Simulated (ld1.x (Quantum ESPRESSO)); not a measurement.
# Ca: generating and testing a PAW potential

Task: generate the file, and judge it by its errors in other configurations, its logarithmic derivatives, its ghosts and its cutoff.

The numbers are computed with ld1.x (Quantum ESPRESSO) 7.5 (PBEsol, scalar-relativistic, spin-unpolarised reference atom).

## (1) The design

The settings as typed:

| Property | Result |
| --- | --- |
| element | calcium (Ca, Z = 20) |
| type | PAW |
| frozen core | [Ne] |
| valence charge | 10 |
| reference configuration | 3s2 3p6 3d0 4s2 4p0 |
| partial waves | 3s (bound): rcut 1.65, rcutus 1.85 bohr; 4s (bound): rcut 1.65, rcutus 1.85 bohr; 3p (bound): rcut 1.75, rcutus 2.15 bohr; 4p (bound, empty): rcut 1.75, rcutus 2.15 bohr; 3d (bound, empty): rcut 2.85, rcutus 3.45 bohr; 3d channel at 1.9 Ry: rcut 2.85, rcutus 3.45 bohr |
| local potential | all-electron potential smoothed inside 1.85 bohr (lloc = -1) |
| core correction | Bessel-smoothed model core inside 1.85 bohr |
| augmentation charge | BESSEL, radius 1.35 bohr |

The outer shells as boxes (Hund's rule for the drawing; the calculation is spin-unpolarised):

```
[Ne] core
3s [↑↓]
3p [↑↓][↑↓][↑↓]
3d [  ][  ][  ][  ][  ]
4s [↑↓]
4p [  ][  ][  ]
```

## (2) Generating the potential

Contents of Ca.in:

```
 &input
   title='Ca', zed=20., rel=1, dft='PBESOL', iswitch=3,
   config='[Ar] 3d0 4s2 4p0',
   nld=3, rlderiv=3.75, eminld=-5.0, emaxld=5.0, deld=0.02
 /
 &inputp
   pseudotype=3, lpaw=.true., tm=.true., lloc=-1, rcloc=1.85,
   nlcc=.true., new_core_ps=.true., rcore=1.85,
   which_augfun='BESSEL', rmatch_augfun=1.35,
   file_pseudopw='Ca.UPF', file_wfcaegen='ae.wfc', file_wfcncgen='nc.wfc', file_beta='beta', file_chi='chi', file_wfcusgen='us.wfc'
 /
6
3S  1  0   2.00   0.00  1.65  1.85  0.0
4S  2  0   2.00   0.00  1.65  1.85  0.0
3P  2  1   6.00   0.00  1.75  2.15  0.0
4P  3  1   0.00   0.00  1.75  2.15  0.0
3D  3  2   0.00   0.00  2.85  3.45  0.0
3D  3  2   0.00   1.90  2.85  3.45  0.0
 &test
   configts(1)='3s2 3p6 3d0 4s2 4p0'
 /
```

Command:

```console
ld1.x < Ca.in > Ca.out
```

The output, Ca.out (without the banner and most projector matrices):

```text
     Program LD1 v.7.5
     --------------------------- All-electron run ----------------------------

     Ca
     scalar relativistic calculation

     atomic number is 20.00
     dft =PBESOL   lsd =0 sic =0 latt =0  beta=0.20 tr2=1.0E-14
     Exchange-correlation= PBESOL
                           (   1   4  10   8   0   0   0)
     mesh =1169 r(mesh) =  99.90979 a.u. xmin = -7.00 dx = 0.01250
     1 Ry =  13.60569312 eV, c = 137.03599908

     n l     nl                  e(Ry)          e(Ha)          e(eV)
     1 0     1S 1( 2.00)      -289.8824      -144.9412     -3944.0511
     2 0     2S 1( 2.00)       -30.4110       -15.2055      -413.7628
     2 1     2P 1( 6.00)       -24.5832       -12.2916      -334.4710
     3 0     3S 1( 2.00)        -3.4513        -1.7257       -46.9580
     3 1     3P 1( 6.00)        -2.0543        -1.0271       -27.9495
     3 2     3D 1( 0.00)        -0.1438        -0.0719        -1.9562
     4 0     4S 1( 2.00)        -0.2767        -0.1383        -3.7646
     4 1     4P 1( 0.00)        -0.1019        -0.0509        -1.3863

     final scf error:  3.7E-15 reached in  23 iterations

     Etot =   -1358.937655 Ry,    -679.468828 Ha,  -18489.288711 eV

     Ekin =    1367.967178 Ry,     683.983589 Ha,   18612.141628 eV
     Encl =   -3229.319737 Ry,   -1614.659869 Ha,  -43937.133341 eV
     Eh   =     572.616251 Ry,     286.308126 Ha,    7790.840989 eV
     Exc  =     -70.201347 Ry,     -35.100674 Ha,    -955.137987 eV

     normalization and overlap integrals

     s(1S/1S) =  1.000000  <r> =   0.0769  <r2> =    0.0080  r(max) =   0.0506
     s(2S/2S) =  1.000000  <r> =   0.3647  <r2> =    0.1576  r(max) =   0.2987
     s(2P/2P) =  1.000000  <r> =   0.3280  <r2> =    0.1332  r(max) =   0.2477
     s(3S/3S) =  1.000000  <r> =   1.1570  <r2> =    1.5459  r(max) =   0.9918
     s(3P/3P) =  1.000000  <r> =   1.2720  <r2> =    1.9110  r(max) =   1.0427
     s(3D/3D) =  1.000000  <r> =   2.3651  <r2> =    7.8784  r(max) =   1.2735
     s(4S/4S) =  1.000000  <r> =   4.0111  <r2> =   18.4472  r(max) =   3.3763
     s(4P/4P) =  1.000000  <r> =   5.3606  <r2> =   33.4681  r(max) =   4.3897

     ------------------------ End of All-electron run ------------------------

     --------------------- Generating PAW atomic setup --------------------

      Generating local potential from pseudized AE potential:
      Matching radius rcloc =   1.8500

      Local pseudo, rcloc= 1.830 Estimated cut-off energy=     7.38 Ry

      Computing core charge for nlcc:

       r > 1.85 : true rho core
      Core charge pseudized with two Bessel functions
      Integrated core pseudo-charge :   0.00
      Wfc-us  3S rcutus= 1.830  Estimated cut-off energy=    15.97 Ry
      Wfc-us  4S rcutus= 1.830  Estimated cut-off energy=    32.28 Ry
      Wfc-us  3P rcutus= 2.126  Estimated cut-off energy=    18.66 Ry
      Wfc-us  4P rcutus= 2.126  Estimated cut-off energy=    35.02 Ry
      Wfc-us  3D rcutus= 3.419  Estimated cut-off energy=     9.86 Ry
      Wfc-us  3D rcutus= 3.419  Estimated cut-off energy=    11.21 Ry

     Required augmentation: BESSEL   radius:    1.350000
     Suggested rho cutoff for augmentation:  54.03 Ry

     Estimated PAW energy = -131.630980 Ryd

     The PAW screened D coefficients
     2.46773     1.17517     0.00000     0.00000     0.00000     0.00000
     1.17517     0.39706     0.00000     0.00000     0.00000     0.00000
     0.00000     0.00000    -1.04281     0.05547     0.00000     0.00000
     0.00000     0.00000     0.05547    -0.08097     0.00000     0.00000
     0.00000     0.00000     0.00000     0.00000    -0.22937     0.10666
     0.00000     0.00000     0.00000     0.00000     0.10666     0.25525

     The PAW descreened D coefficients (US)
     0.39852    -0.16439     0.00000     0.00000     0.00000     0.00000
    -0.16439    -0.24952     0.00000     0.00000     0.00000     0.00000
     0.00000     0.00000     1.99643    -0.46322     0.00000     0.00000
     0.00000     0.00000    -0.46322    -0.63490     0.00000     0.00000
     0.00000     0.00000     0.00000     0.00000     5.09808     2.18433
     0.00000     0.00000     0.00000     0.00000     2.18433     0.46558

     ------------------- End of pseudopotential generation -------------------

     [... the all-electron block is printed once more ...]


     Computing logarithmic derivative in   3.75481
     Computing logarithmic derivative in   3.75481
     Computing the partial wave expansion
     R is outside the sphere for l=    0 j= 0.00
     R is outside the sphere for l=    0 j= 0.00
     R is outside the sphere for l=    1 j= 0.00
     R is outside the sphere for l=    1 j= 0.00
     R is outside the sphere for l=    2 j= 0.00
     R is outside the sphere for l=    2 j= 0.00

     ---------------------- Testing the pseudopotential ----------------------

     Ca
     scalar relativistic calculation

     atomic number is 20.00   valence charge is 10.00
     dft = SLA  PW   PSX  PSC   lsd =0 sic =0 latt =0  beta=0.20 tr2=1.0E-14
     mesh =1169 r(mesh) =  99.90979 xmin = -7.00 dx = 0.01250

     n l     nl             e AE (Ry)        e PS (Ry)    De AE-PS (Ry)
     1 0     3S   1( 2.00)       -3.45135       -3.45132       -0.00003
     2 1     3P   1( 6.00)       -2.05425       -2.05422       -0.00003
     3 2     3D   1( 0.00)       -0.14378       -0.14377       -0.00001
     2 0     4S   1( 2.00)       -0.27669       -0.27669       -0.00000
     3 1     4P   1( 0.00)       -0.10189       -0.10189       -0.00000

     eps = 8.8E-15  iter = 14

     Etot =   -1358.937655 Ry,    -679.468828 Ha,  -18489.288711 eV
     Etotps =  -131.630969 Ry,     -65.815485 Ha,   -1790.930575 eV

     Ekin =      89.498635 Ry,      44.749317 Ha,    1217.690958 eV
     Encl =    -207.695038 Ry,    -103.847519 Ha,   -2825.834953 eV
     Ehrt =      56.766864 Ry,      28.383432 Ha,     772.352531 eV
     Ecxc =     -70.201430 Ry,     -35.100715 Ha,    -955.139110 eV
     (Ecc =      -0.000354 Ry,      -0.000177 Ha,      -0.004812 eV)

     ---------------------- End of pseudopotential test ----------------------
```

Run time: 2.5 s. Hardware: 1 thread of Neoverse-N1, shared host. (Generation and the later configuration tests together.)

Partial waves on a coarse radial grid (AE all-electron, PS pseudo):

| r (bohr) | 4p AE | 4p PS | 3d AE | 3d PS |
| --- | --- | --- | --- | --- |
| 0.173 | 0.1005 | -0.0335 | 0.0578 | 0.0007 |
| 0.345 | 0.0430 | -0.1202 | 0.2092 | 0.0056 |
| 0.518 | -0.0688 | -0.2278 | 0.3641 | 0.0184 |
| 0.690 | -0.1482 | -0.3151 | 0.4835 | 0.0411 |
| 0.862 | -0.1797 | -0.3525 | 0.5630 | 0.0749 |
| 1.035 | -0.1712 | -0.3293 | 0.6071 | 0.1193 |
| 1.208 | -0.1355 | -0.2561 | 0.6244 | 0.1716 |
| 1.380 | -0.0847 | -0.1581 | 0.6234 | 0.2281 |
| 1.553 | -0.0263 | -0.0591 | 0.6105 | 0.2851 |
| 1.725 | 0.0336 | 0.0244 | 0.5905 | 0.3376 |
| 1.898 | 0.0923 | 0.0913 | 0.5664 | 0.3825 |
| 2.070 | 0.1473 | 0.1473 | 0.5406 | 0.4162 |
| 2.242 | 0.1980 | 0.1980 | 0.5146 | 0.4377 |
| 2.415 | 0.2444 | 0.2444 | 0.4890 | 0.4469 |
| 2.588 | 0.2861 | 0.2861 | 0.4647 | 0.4451 |
| 2.760 | 0.3229 | 0.3229 | 0.4418 | 0.4347 |
| 2.932 | 0.3553 | 0.3553 | 0.4203 | 0.4185 |
| 3.105 | 0.3834 | 0.3834 | 0.3996 | 0.3995 |
| 3.278 | 0.4070 | 0.4070 | 0.3798 | 0.3798 |
| 3.450 | 0.4264 | 0.4264 | 0.3609 | 0.3609 |
| 3.623 | 0.4419 | 0.4419 | 0.3426 | 0.3426 |
| 3.795 | 0.4536 | 0.4536 | 0.3251 | 0.3251 |
| 3.968 | 0.4620 | 0.4620 | 0.3081 | 0.3081 |
| 4.140 | 0.4671 | 0.4671 | 0.2919 | 0.2919 |
| 4.312 | 0.4694 | 0.4694 | 0.2762 | 0.2762 |
| 4.485 | 0.4691 | 0.4691 | 0.2610 | 0.2610 |

(Part 1 of 2 ends here.)
